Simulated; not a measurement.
# MgSnN: a trial structure relaxed, part 2 of 3

The task: take a trial cell of MgSnN to zero force and stress.

DFT PBE, scalar-relativistic, plane waves, PAW. The steps go on from the part before.

### Step 3. A loose first relaxation

Contents of input.yaml:

```yaml
crystal:
  lattice:
    - [3.89112916, 0.0, 0.0]
    - [0.0, 3.89112916, 0.0]
    - [0.0, 0.0, 3.68203648]
  atoms:
    - { symbol: Mg, position: [0.5, 0.5, 0.5] }
    - { symbol: Sn, position: [0.0, 0.0, 0.5] }
    - { symbol: "N", position: [0.5, 0.5, 0.0] }
basis:
  ecutwfc: 420
kpoints:
  mp_grid: { grid: [4, 4, 6] }
hamiltonian:
  xc: pbe
scf:
  occupations: { method: gaussian, width: 0.1 }
  lower_state_search: "off"
output:
  forces: true
  stress: true
  eigenvalues: true
relax:
  adjacent_minimum: "off"
  f_tol: 0.04
  max_steps: 70
  cell: { stress_tol: 0.4 }
```

Launch:

```sh
$ dft run input.yaml --threads 1 --pin off --max-ram 2560MiB --backend cpu --events-out ev --progress --plain --runs-dir out
```

Log:

```text
Warning: RAYON_NUM_THREADS=1 ignored (pool sized by the plan → 1); use --threads N
Engine: dft, aarch64-unknown-linux-gnu
Pseudopotentials: kind: paw
Pseudopotential: Mg, paw, valence charge 10, recommended cutoff 420 eV (normal), Mg.paw
Pseudopotential: Sn, paw, valence charge 14, recommended cutoff 420 eV (normal), Sn.paw
Pseudopotential: N, paw, valence charge 5, recommended cutoff 420 eV (normal), N.paw
Functional definition: PBE
  parameter kappa = 0.804
  parameter beta = 0.06672455060314922
  exchange = pbe_x(kappa = kappa, mu = beta*pi^2/3)
  correlation = pbe_c(beta = beta)
Crystal: 3 atoms, lattice volume = 55.749 Å³
Basis set: ecut = 420 eV, 1101 PW (Γ), exchange–correlation on 54×54×50 points (8 copies of the dense FFT grid, shifted against one another)
Bands: 19, of which v1, the nominal top of the filled ones, is band 15 counted from 1 (14 counted from 0)
Symmetry: 16 space group operations
Space group: P4/mmm (ITA 123), of the structure as read, at distance tolerance 3.8e-5 Å
k-points: 24 of 96
Non-local potential: Mg, projectors of the file, l = 0: 3, l = 1: 2, l = 2: 1
Non-local potential: Sn, projectors of the file, l = 0: 2, l = 1: 2, l = 2: 2, l = 3: 2
Non-local potential: N, projectors of the file, l = 0: 2, l = 1: 2, l = 2: 1
PAW form: soft (Blöchl's): semilocal exchange-correlation on the pseudo side does not see the compensation charge
PAW one-centre angular grid: Mg, 110 points (default); XC on 64 Gauss nodes
PAW one-centre angular grid: Sn, 590 points (default); XC on 64 Gauss nodes
PAW one-centre angular grid: N, 110 points (default); XC on 64 Gauss nodes
Initial density: superposition of atomic densities (neutral atoms: chi_scale 0, normalization atom), corrected by the library's trained network
Initial wavefunctions: pseudopotential atomic-orbital guess
Functional: x = pbe(κ = 0.804, μ = 0.2195149727645171), c = pbe(β = 0.06672455060314922)
SCF iter   1: F=—  HF=-8328.884548 eV  |F-HF|=—  |Δ(HF+E_count)|=         —  Δρ=6.85e-3  dr2=4.05e-2  ethr=1.77e-3  ⟨swp⟩=6.0  Hψ=2323  notcnv=0
preconditioner: auto → Kerker (q_TF=auto, 2.447 Å⁻¹)  [metal: Δε(μ)=0.067 eV  Ē_g=17.005 eV  σ=0.100 eV  W_gap=0.36  n_scr=18 (ndim 8)  ℏωp=22.8 eV  f_vac=0.000  D(μ)=2.57/eV (n_scr^D=26)]
SCF iter   2: F=—  HF=-8328.879276 eV  |F-HF|=—  |Δ(HF+E_count)|=   5.27e-3  Δρ=3.52e-3  dr2=1.22e-2  ethr=1.40e-4  ⟨swp⟩=1.1  Hψ=656  notcnv=0
SCF iter   3: F=—  HF=-8328.877397 eV  |F-HF|=—  |Δ(HF+E_count)|=   1.88e-3  Δρ=7.60e-4  dr2=3.64e-4  ethr=4.19e-5  ⟨swp⟩=1.9  Hψ=598  notcnv=0
SCF iter   4: F=—  HF=-8328.877245 eV  |F-HF|=—  |Δ(HF+E_count)|=   1.52e-4  Δρ=3.63e-4  dr2=9.99e-5  ethr=1.26e-6  ⟨swp⟩=2.2  Hψ=679  notcnv=0
SCF iter   5: F=—  HF=-8328.877282 eV  |F-HF|=—  |Δ(HF+E_count)|=   3.79e-5  Δρ=1.53e-4  dr2=8.81e-6  ethr=3.45e-7  ⟨swp⟩=2.0  Hψ=778  notcnv=0
SCF iter   6: F=—  HF=-8328.877279 eV  |F-HF|=—  |Δ(HF+E_count)|=   3.58e-6  Δρ=3.06e-5  dr2=7.36e-7  ethr=3.04e-8  ⟨swp⟩=2.0  Hψ=759  notcnv=0
SCF iter   7: F=—  HF=-8328.877279 eV  |F-HF|=—  |Δ(HF+E_count)|=   9.35e-8  Δρ=1.05e-5  dr2=1.01e-7  ethr=3.45e-10  ⟨swp⟩=7.0  Hψ=2125  notcnv=0
SCF iter   8: F=-8328.877279 eV  HF=-8328.877279 eV  |F-HF|=1.58e-9  |Δ(HF+E_count)|=   1.54e-8  Δρ=3.27e-6  dr2=7.24e-9  ethr=3.45e-10  ⟨swp⟩=5.0  Hψ=1688  notcnv=0
SCF 1 converged in 8 iterations: F = -8328.877279 eV  dr2 = 7.24e-9
relax step   1: F+E_penalty+E_count = -8328.87727882 eV  Δ(F+E_penalty+E_count) = +0.000e0 eV  max|allowed force component| = 6.837e-30 eV/Å  Δτ_max = 0.0000 Å  P = +11.491 GPa  Ω = 55.749 Å³  (8 SCF iters, dr2 threshold 1.00e-7 eV, accepted)
Crystal: 3 atoms, lattice volume = 62.301 Å³
Basis set: ecut = 420 eV, 1221 PW (Γ), exchange–correlation on 54×54×50 points (8 copies of the dense FFT grid, shifted against one another)
Initial density: handed on by an earlier stage of this run
Initial wavefunctions: those handed on with the density
iter 1 solved again at ethr=5.09e-4 eV; its pass at ethr=3.10e-3 eV (dr2=1.48e-1 eV) is discarded
SCF iter   1: F=—  HF=-8329.168857 eV  |F-HF|=—  |Δ(HF+E_count)|=         —  Δρ=1.07e-2  dr2=1.49e-1  ethr=5.09e-4  ⟨swp⟩=1.0  Hψ=2915  notcnv=0
preconditioner: auto → Kerker (q_TF=auto, 2.402 Å⁻¹)  [metal: Δε(μ)=0.077 eV  Ē_g=8.467 eV  σ=0.100 eV  W_gap=0.39  n_scr=18 (ndim 8)  ℏωp=15.6 eV  f_vac=0.000  D(μ)=2.32/eV (n_scr^D=18)]
SCF iter   2: F=—  HF=-8329.152748 eV  |F-HF|=—  |Δ(HF+E_count)|=   1.61e-2  Δρ=5.90e-3  dr2=5.21e-2  ethr=5.09e-4  ⟨swp⟩=1.1  Hψ=458  notcnv=0
SCF iter   3: F=—  HF=-8329.143391 eV  |F-HF|=—  |Δ(HF+E_count)|=   9.36e-3  Δρ=1.09e-3  dr2=1.91e-3  ethr=1.80e-4  ⟨swp⟩=1.9  Hψ=533  notcnv=0
SCF iter   4: F=—  HF=-8329.143062 eV  |F-HF|=—  |Δ(HF+E_count)|=   3.29e-4  Δρ=3.59e-4  dr2=1.05e-4  ethr=6.58e-6  ⟨swp⟩=2.1  Hψ=681  notcnv=0
SCF iter   5: F=—  HF=-8329.143145 eV  |F-HF|=—  |Δ(HF+E_count)|=   8.29e-5  Δρ=1.42e-4  dr2=1.50e-5  ethr=3.61e-7  ⟨swp⟩=2.6  Hψ=830  notcnv=0
SCF iter   6: F=—  HF=-8329.143148 eV  |F-HF|=—  |Δ(HF+E_count)|=   3.17e-6  Δρ=3.79e-5  dr2=1.29e-6  ethr=5.18e-8  ⟨swp⟩=2.0  Hψ=584  notcnv=0
SCF iter   7: F=-8329.143148 eV  HF=-8329.143148 eV  |F-HF|=2.16e-8  |Δ(HF+E_count)|=   2.48e-8  Δρ=1.14e-5  dr2=1.08e-7  ethr=1.03e-9  ⟨swp⟩=7.0  Hψ=2099  notcnv=0
SCF 2 converged in 7 iterations: F = -8329.143148 eV  dr2 = 1.08e-7
relax step   2: F+E_penalty+E_count = -8329.14314849 eV  Δ(F+E_penalty+E_count) = -2.659e-1 eV  max|allowed force component| = 4.207e-30 eV/Å  Δτ_max = 0.0000 Å  P = +3.978 GPa  Ω = 62.301 Å³  energy of the carried Pulay correction = -6.690e-3 eV  (7 SCF iters, dr2 threshold 3.00e-7 eV, accepted)
Crystal: 3 atoms, lattice volume = 65.630 Å³
Basis set: ecut = 420 eV, 1309 PW (Γ), exchange–correlation on 54×54×50 points (8 copies of the dense FFT grid, shifted against one another)
iter 1 solved again at ethr=2.66e-4 eV; its pass at ethr=3.10e-3 eV (dr2=7.72e-2 eV) is discarded
SCF iter   1: F=—  HF=-8329.197450 eV  |F-HF|=—  |Δ(HF+E_count)|=         —  Δρ=7.79e-3  dr2=7.78e-2  ethr=2.66e-4  ⟨swp⟩=1.0  Hψ=2654  notcnv=0
preconditioner: auto → Kerker (q_TF=auto, 2.381 Å⁻¹)  [metal: Δε(μ)=0.014 eV  Ē_g=8.265 eV  σ=0.100 eV  W_gap=0.08  n_scr=18 (ndim 8)  ℏωp=15.2 eV  f_vac=0.000  D(μ)=2.85/eV (n_scr^D=26)]
SCF iter   2: F=—  HF=-8329.189960 eV  |F-HF|=—  |Δ(HF+E_count)|=   7.49e-3  Δρ=4.00e-3  dr2=2.30e-2  ethr=2.66e-4  ⟨swp⟩=1.0  Hψ=456  notcnv=0
SCF iter   3: F=—  HF=-8329.186764 eV  |F-HF|=—  |Δ(HF+E_count)|=   3.20e-3  Δρ=5.26e-4  dr2=4.24e-4  ethr=7.92e-5  ⟨swp⟩=1.3  Hψ=467  notcnv=0
SCF iter   4: F=—  HF=-8329.186695 eV  |F-HF|=—  |Δ(HF+E_count)|=   6.90e-5  Δρ=1.84e-4  dr2=2.97e-5  ethr=1.46e-6  ⟨swp⟩=2.0  Hψ=682  notcnv=0
SCF iter   5: F=—  HF=-8329.186823 eV  |F-HF|=—  |Δ(HF+E_count)|=   1.28e-4  Δρ=7.34e-5  dr2=4.74e-6  ethr=1.03e-7  ⟨swp⟩=2.0  Hψ=768  notcnv=0
SCF iter   6: F=—  HF=-8329.186823 eV  |F-HF|=—  |Δ(HF+E_count)|=   4.17e-7  Δρ=1.79e-5  dr2=3.84e-7  ethr=1.63e-8  ⟨swp⟩=2.8  Hψ=759  notcnv=0
SCF iter   7: F=-8329.186823 eV  HF=-8329.186823 eV  |F-HF|=2.00e-9  |Δ(HF+E_count)|=   1.73e-8  Δρ=6.49e-6  dr2=3.98e-8  ethr=1.03e-9  ⟨swp⟩=5.8  Hψ=2006  notcnv=0
SCF 3 converged in 7 iterations: F = -8329.186823 eV  dr2 = 3.98e-8
relax step   3: F+E_penalty+E_count = -8329.18682310 eV  Δ(F+E_penalty+E_count) = -4.367e-2 eV  max|allowed force component| = 3.155e-30 eV/Å  Δτ_max = 0.0000 Å  P = +0.757 GPa  Ω = 65.630 Å³  energy of the carried Pulay correction = -9.906e-3 eV  (7 SCF iters, dr2 threshold 3.00e-7 eV, accepted)
Crystal: 3 atoms, lattice volume = 66.479 Å³
iter 1 solved again at ethr=1.40e-5 eV; its pass at ethr=3.10e-3 eV (dr2=4.07e-3 eV) is discarded
SCF iter   1: F=—  HF=-8329.188515 eV  |F-HF|=—  |Δ(HF+E_count)|=         —  Δρ=1.74e-3  dr2=3.98e-3  ethr=1.40e-5  ⟨swp⟩=1.8  Hψ=2478  notcnv=0
preconditioner: auto → Kerker (q_TF=auto, 2.376 Å⁻¹)  [metal: Δε(μ)=0.033 eV  Ē_g=8.247 eV  σ=0.100 eV  W_gap=0.18  n_scr=18 (ndim 8)  ℏωp=15.1 eV  f_vac=0.000  D(μ)=3.11/eV (n_scr^D=26)]
SCF iter   2: F=—  HF=-8329.188136 eV  |F-HF|=—  |Δ(HF+E_count)|=   3.79e-4  Δρ=9.03e-4  dr2=1.20e-3  ethr=1.37e-5  ⟨swp⟩=1.0  Hψ=456  notcnv=0
SCF iter   3: F=—  HF=-8329.187967 eV  |F-HF|=—  |Δ(HF+E_count)|=   1.69e-4  Δρ=1.24e-4  dr2=2.39e-5  ethr=4.14e-6  ⟨swp⟩=1.3  Hψ=469  notcnv=0
SCF iter   4: F=—  HF=-8329.188111 eV  |F-HF|=—  |Δ(HF+E_count)|=   1.45e-4  Δρ=4.52e-5  dr2=1.79e-6  ethr=8.23e-8  ⟨swp⟩=2.0  Hψ=736  notcnv=0
iter 5 did not close the SCF: its close was put off for the readings that it lacked (scf_convergence_deferred on its scf_iter line)
SCF iter   5: F=-8329.188111 eV  HF=-8329.188111 eV  |F-HF|=2.48e-8  |Δ(HF+E_count)|=   2.65e-7  Δρ=1.64e-5  dr2=2.39e-7  ethr=6.17e-9  ⟨swp⟩=2.0  Hψ=754  notcnv=0
SCF iter   6: F=-8329.188111 eV  HF=-8329.188111 eV  |F-HF|=3.59e-9  |Δ(HF+E_count)|=   2.63e-8  Δρ=4.00e-6  dr2=2.02e-8  ethr=8.24e-10  ⟨swp⟩=2.8  Hψ=1773  notcnv=0
SCF 4 converged in 6 iterations: F = -8329.188111 eV  dr2 = 2.02e-8
relax step   4: F+E_penalty+E_count = -8329.18811123 eV  Δ(F+E_penalty+E_count) = -1.288e-3 eV  max|allowed force component| = 1.551e-29 eV/Å  Δτ_max = 0.0000 Å  P = +0.060 GPa  Ω = 66.479 Å³  energy of the carried Pulay correction = -1.070e-2 eV  (6 SCF iters, dr2 threshold 3.00e-7 eV, accepted)
Basis set: ecut = 420 eV, 1309 PW (Γ), exchange–correlation on 60×60×54 points (8 copies of the dense FFT grid, shifted against one another)
Initial wavefunctions: pseudopotential atomic-orbital guess (no wavefunctions were taken with the density)
iter 1 solved again at ethr=9.03e-7 eV; its pass at ethr=3.10e-3 eV (dr2=2.62e-4 eV) is discarded
SCF iter   1: F=—  HF=-8329.212123 eV  |F-HF|=—  |Δ(HF+E_count)|=         —  Δρ=9.10e-4  dr2=2.37e-4  ethr=9.03e-7  ⟨swp⟩=3.2  Hψ=3489  notcnv=0
preconditioner: auto → Kerker (q_TF=auto, 2.376 Å⁻¹)  [metal: Δε(μ)=0.021 eV  Ē_g=8.258 eV  σ=0.100 eV  W_gap=0.12  n_scr=18 (ndim 8)  ℏωp=15.1 eV  f_vac=0.000  D(μ)=3.18/eV (n_scr^D=26)]
SCF iter   2: F=—  HF=-8329.212374 eV  |F-HF|=—  |Δ(HF+E_count)|=   2.51e-4  Δρ=4.42e-4  dr2=4.24e-5  ethr=8.17e-7  ⟨swp⟩=1.8  Hψ=482  notcnv=0
SCF iter   3: F=—  HF=-8329.212371 eV  |F-HF|=—  |Δ(HF+E_count)|=   2.94e-6  Δρ=5.25e-5  dr2=7.97e-7  ethr=1.46e-7  ⟨swp⟩=2.0  Hψ=587  notcnv=0
SCF iter   4: F=—  HF=-8329.212373 eV  |F-HF|=—  |Δ(HF+E_count)|=   1.70e-6  Δρ=6.88e-6  dr2=3.00e-8  ethr=2.75e-9  ⟨swp⟩=2.0  Hψ=603  notcnv=0
SCF iter   5: F=—  HF=-8329.212373 eV  |F-HF|=—  |Δ(HF+E_count)|=   6.55e-9  Δρ=2.39e-6  dr2=7.91e-9  ethr=1.03e-10  ⟨swp⟩=2.1  Hψ=588  notcnv=0
SCF iter   6: F=-8329.212373 eV  HF=-8329.212373 eV  |F-HF|=4.35e-10  |Δ(HF+E_count)|=  7.35e-10  Δρ=8.39e-7  dr2=6.66e-10  ethr=6.62e-12  ⟨swp⟩=3.7  Hψ=1693  notcnv=0
SCF 5 converged in 6 iterations: F = -8329.212373 eV  dr2 = 6.66e-10
relax step   5: F+E_penalty+E_count = -8329.21237273 eV  Δ(F+E_penalty+E_count) = -2.426e-2 eV  max|allowed force component| = 3.280e-29 eV/Å  Δτ_max = 0.0000 Å  P = +0.501 GPa  Ω = 66.479 Å³  stress off target by 5.31e-1 GPa  SCF on the basis re-selected at this cell (its energy is not comparable with the rows above)  (6 SCF iters)
basis re-selected at this cell: Δ(F+E_penalty+E_count) = -2.426e-2 eV, ΔP = +0.442 GPa vs the last step (what re-selecting the basis moved, of the pressure what is left beyond the Pulay correction that the steps carried, after the strain that the cell walked since its last selection, with what the two solves' SCF thresholds leave and, on support functions, any second-order correction that the steps lacked; it is no measure of the basis error at this ecutwfc). The dense FFT grid was sized anew with the basis: this SCF ran on 30×30×27 points, the steps before it on 27×27×25, so part of this shift can come from that change (see relax.cell in the input reference). This SCF's stress stands 5.31e-1 GPa from its target on what of the cell is left free (relax.cell.stress_tol is 4.00e-1 GPa) and its largest allowed force component is 3.28e-29 eV/Å (relax.f_tol is 4.00e-2 eV/Å): not within both, so this SCF does not close the relaxation
Crystal: 3 atoms, lattice volume = 67.298 Å³
Basis set: ecut = 420 eV, 1313 PW (Γ), exchange–correlation on 60×60×54 points (8 copies of the dense FFT grid, shifted against one another)
iter 1 solved again at ethr=2.67e-6 eV; its pass at ethr=3.10e-3 eV (dr2=7.76e-4 eV) is discarded
SCF iter   1: F=—  HF=-8329.213371 eV  |F-HF|=—  |Δ(HF+E_count)|=         —  Δρ=6.92e-4  dr2=8.00e-4  ethr=2.67e-6  ⟨swp⟩=2.0  Hψ=2681  notcnv=0
preconditioner: auto → Kerker (q_TF=auto, 2.371 Å⁻¹)  [metal: Δε(μ)=0.042 eV  Ē_g=8.207 eV  σ=0.100 eV  W_gap=0.23  n_scr=18 (ndim 8)  ℏωp=15.0 eV  f_vac=0.000  D(μ)=3.15/eV (n_scr^D=26)]
SCF iter   2: F=—  HF=-8329.213267 eV  |F-HF|=—  |Δ(HF+E_count)|=   1.04e-4  Δρ=4.16e-4  dr2=3.35e-4  ethr=2.67e-6  ⟨swp⟩=1.0  Hψ=456  notcnv=0
SCF iter   3: F=—  HF=-8329.213185 eV  |F-HF|=—  |Δ(HF+E_count)|=   8.16e-5  Δρ=8.93e-5  dr2=1.38e-5  ethr=1.15e-6  ⟨swp⟩=1.8  Hψ=504  notcnv=0
SCF iter   4: F=—  HF=-8329.213067 eV  |F-HF|=—  |Δ(HF+E_count)|=   1.18e-4  Δρ=3.17e-5  dr2=9.76e-7  ethr=4.77e-8  ⟨swp⟩=2.0  Hψ=639  notcnv=0
iter 5 did not close the SCF: its close was put off for the readings that it lacked (scf_convergence_deferred on its scf_iter line)
SCF iter   5: F=-8329.213067 eV  HF=-8329.213067 eV  |F-HF|=3.08e-8  |Δ(HF+E_count)|=   1.13e-7  Δρ=1.05e-5  dr2=1.09e-7  ethr=3.37e-9  ⟨swp⟩=2.5  Hψ=808  notcnv=0
SCF iter   6: F=-8329.213067 eV  HF=-8329.213067 eV  |F-HF|=1.62e-10  |Δ(HF+E_count)|=   4.26e-8  Δρ=2.58e-6  dr2=7.93e-9  ethr=3.75e-10  ⟨swp⟩=3.0  Hψ=1605  notcnv=0
SCF 6 converged in 6 iterations: F = -8329.213067 eV  dr2 = 7.93e-9
relax step   6: F+E_penalty+E_count = -8329.21306686 eV  Δ(F+E_penalty+E_count) = -6.941e-4 eV  max|allowed force component| = 9.887e-29 eV/Å  Δτ_max = 0.0000 Å  P = +0.066 GPa  Ω = 67.298 Å³  energy of the carried Pulay correction = -7.587e-4 eV  (6 SCF iters, dr2 threshold 3.00e-7 eV, accepted)
iter 1 solved again at ethr=1.66e-7 eV; its pass at ethr=3.10e-3 eV (dr2=4.80e-5 eV) is discarded
SCF iter   1: F=—  HF=-8329.213913 eV  |F-HF|=—  |Δ(HF+E_count)|=         —  Δρ=4.54e-5  dr2=3.36e-7  ethr=1.66e-7  ⟨swp⟩=3.2  Hψ=3584  notcnv=0
preconditioner: auto → Kerker (q_TF=auto, 2.371 Å⁻¹)  [metal: Δε(μ)=0.030 eV  Ē_g=8.210 eV  σ=0.100 eV  W_gap=0.17  n_scr=18 (ndim 8)  ℏωp=15.0 eV  f_vac=0.000  D(μ)=3.19/eV (n_scr^D=26)]
SCF iter   2: F=—  HF=-8329.213799 eV  |F-HF|=—  |Δ(HF+E_count)|=   1.14e-4  Δρ=2.19e-5  dr2=5.95e-8  ethr=1.16e-9  ⟨swp⟩=2.2  Hψ=813  notcnv=0
SCF iter   3: F=—  HF=-8329.213801 eV  |F-HF|=—  |Δ(HF+E_count)|=   1.82e-6  Δρ=3.14e-6  dr2=2.22e-9  ethr=2.05e-10  ⟨swp⟩=2.0  Hψ=590  notcnv=0
iter 4 did not close the SCF: its close was put off for the readings that it lacked (scf_convergence_deferred on its scf_iter line)
SCF iter   4: F=-8329.213801 eV  HF=-8329.213801 eV  |F-HF|=2.18e-11  |Δ(HF+E_count)|=   2.18e-8  Δρ=6.88e-7  dr2=4.42e-10  ethr=7.64e-12  ⟨swp⟩=2.0  Hψ=604  notcnv=0
iter 5 did not close the SCF: its close was put off for the readings that it lacked (scf_convergence_deferred on its scf_iter line)
SCF iter   5: F=-8329.213801 eV  HF=-8329.213801 eV  |F-HF|=2.91e-11  |Δ(HF+E_count)|=  4.91e-11  Δρ=2.42e-7  dr2=5.60e-11  ethr=1.52e-12  ⟨swp⟩=2.0  Hψ=648  notcnv=0
SCF iter   6: F=-8329.213801 eV  HF=-8329.213801 eV  |F-HF|=1.82e-12  |Δ(HF+E_count)|=  4.91e-11  Δρ=5.88e-8  dr2=1.91e-12  ethr=1.00e-12  ⟨swp⟩=2.9  Hψ=1353  notcnv=0
SCF 7 converged in 6 iterations: F = -8329.213801 eV  dr2 = 1.91e-12
relax step   7: F+E_penalty+E_count = -8329.21380098 eV  Δ(F+E_penalty+E_count) = -7.341e-4 eV  max|allowed force component| = 4.312e-29 eV/Å  Δτ_max = 0.0000 Å  P = +0.071 GPa  Ω = 67.298 Å³  stress off target by 1.06e-1 GPa  SCF on the basis re-selected at this cell (its energy is not comparable with the rows above)  (6 SCF iters)
basis re-selected at this cell: Δ(F+E_penalty+E_count) = -7.341e-4 eV, ΔP = +0.004 GPa vs the last step (what re-selecting the basis moved, of the pressure what is left beyond the Pulay correction that the steps carried, after the strain that the cell walked since its last selection, with what the two solves' SCF thresholds leave and, on support functions, any second-order correction that the steps lacked; it is no measure of the basis error at this ecutwfc). This SCF's stress stands 1.06e-1 GPa from its target on what of the cell is left free (relax.cell.stress_tol is 4.00e-1 GPa) and its largest allowed force component is 4.31e-29 eV/Å (relax.f_tol is 4.00e-2 eV/Å): within both
SCF converged after 6 iterations
Free energy (F): -8329.213801 eV
Harris-Foulkes:  -8329.213801 eV  (|F-HF|=1.82e-12)
Internal energy: -8329.197833 eV  (E = F + TS)
E sigma→0 (E₀):  -8329.205817 eV
Entropy (-TS):   -0.015968 eV (-5.323 meV/atom)
Fermi energy:    5.718685 eV
--- Per-component energies (eV) ---
  E_band       = -495.457209
  E_kinetic    = 384.428099
  E_local      = -2978.089522  (includes V_loc(G=0)·N_el)
  E_nonlocal   = 109.068687
  E_hartree    = 1294.870648
  E_xc         = -469.247356
  E_vxc        = -206.205083  (∫ρ·V_xc dr)
  E_paw        = -4551.174520  (= ΣΔE_a)
  E_vpaw       = -394.400768  (= ΣTr[D̂ρ^β])
  E_aug_tail   = 0.000084  (compensation charges beyond the density's cutoff)
  E_ewald      = -2119.053953
  E_smearing   = -0.015968  (= −TS)
  E_closure    = 0.000000  (closes the sum)
  Σ components = -8329.213801   (vs F -8329.213801, Δ=0.00e0)
--- Forces (eV/Å), atoms counted from 1 ---
  atom   1  Mg    -0.00000000     0.00000000     0.00000000
  atom   2  Sn    -0.00000000    -0.00000000     0.00000000
  atom   3  N      0.00000000     0.00000000     0.00000000
  max |Σ_I F_I| component: 9.78e-29 eV/Å
--- Stress (GPa, compression-positive) ---
        0.053146       0.000000       0.000000
        0.000000       0.053146       0.000000
        0.000000       0.000000       0.105649
  P = ⅓ Tr σ = 0.0706 GPa (0.706 kbar)
--- Band table (eV; the first three rows and the last of 24) ---
  k-point 0: bands = ["-68.4080", "-35.2350", "-35.2350", "-35.0332", "-16.0490", "-15.9852", "-15.9803", "-15.9803", "-15.9690", "-6.9601", "-1.7536", "3.8038", "4.1808", "4.1808", "8.0802", "8.0802", "9.2430", "9.7829", "10.2710"]
  k-point 1: bands = ["-68.4080", "-35.2349", "-35.2349", "-35.0342", "-16.0398", "-15.9850", "-15.9830", "-15.9830", "-15.9687", "-6.8562", "-1.7261", "3.5938", "4.3406", "4.3406", "7.6738", "7.8918", "7.8918", "10.0062", "10.9844"]
  k-point 2: bands = ["-68.4080", "-35.2347", "-35.2347", "-35.0361", "-16.0212", "-15.9882", "-15.9882", "-15.9845", "-15.9681", "-6.6305", "-1.7119", "3.4405", "4.7387", "4.7387", "5.7052", "7.4076", "7.4076", "10.6013", "12.0290"]
  k-point 23: bands = ["-68.4080", "-35.2352", "-35.2352", "-35.0370", "-16.0020", "-15.9948", "-15.9948", "-15.9943", "-15.9437", "-6.3761", "0.0841", "2.6439", "4.3430", "4.3430", "4.3567", "4.3567", "5.2858", "11.3843", "13.1956"]
--- Relaxed structure (5 steps of the walk, 5 accepted, 2 SCFs on fresh bases) ---
  F+E_penalty+E_count = -8329.21380098 eV   max|allowed force component| = 4.312e-29 eV/Å   (the final SCF, on the basis selected at the relaxed cell)
  cell:  # Å, volume = 67.2978 Å³
    - [4.1966883668671215, 2.9425753865415562e-33, 0.0]
    - [2.9425753865415562e-33, 4.1966883668671215, 0.0]
    - [0.0, 0.0, 3.821090529164364]
  atoms:
    - { symbol: Mg, position: [0.49999999999999994, 0.49999999999999994, 0.49999999999999994] }
    - { symbol: Sn, position: [-5.895905910650446e-36, -2.4973265001559523e-37, 0.49999999999999994] }
    - { symbol: N, position: [0.49999999999999994, 0.49999999999999994, 0.0] }
```

Run time: 12 s. Hardware: 1 thread of Arm Neoverse V2, shared host; peak memory 0.33 GiB.

Step by step:

```csv
step,E - E(step 1) (eV/cell),largest force component (eV/Å),pressure (GPa),volume (Å³)
1,0.0000,0.0000,11.49,55.75
2,-0.2659,0.0000,3.98,62.30
3,-0.3095,0.0000,0.76,65.63
4,-0.3108,0.0000,0.06,66.48
5,-0.3351,0.0000,0.50,66.48
6,-0.3358,0.0000,0.07,67.30
7,-0.3365,0.0000,0.07,67.30
```

Step 1 is the start. Steps 5, 7 each repeat the geometry before them on a plane-wave basis chosen anew, so the energy can jump there without any move.

|  | before | after | change |
| --- | --- | --- | --- |
| a (Å) | 3.891 | 4.197 | +7.9 % |
| b (Å) | 3.891 | 4.197 | +7.9 % |
| c (Å) | 3.682 | 3.821 | +3.8 % |
| volume (Å³/atom) | 18.58 | 22.43 | +20.7 % |
| shortest distance (Å) | 1.841 | 1.911 | +3.8 % |
| space group (0.01 Å) | P4/mmm | P4/mmm | same |

The run keeps the 16 symmetry operations of the start, so it could not have lowered the symmetry.

(Continued in part 3 of 3.)
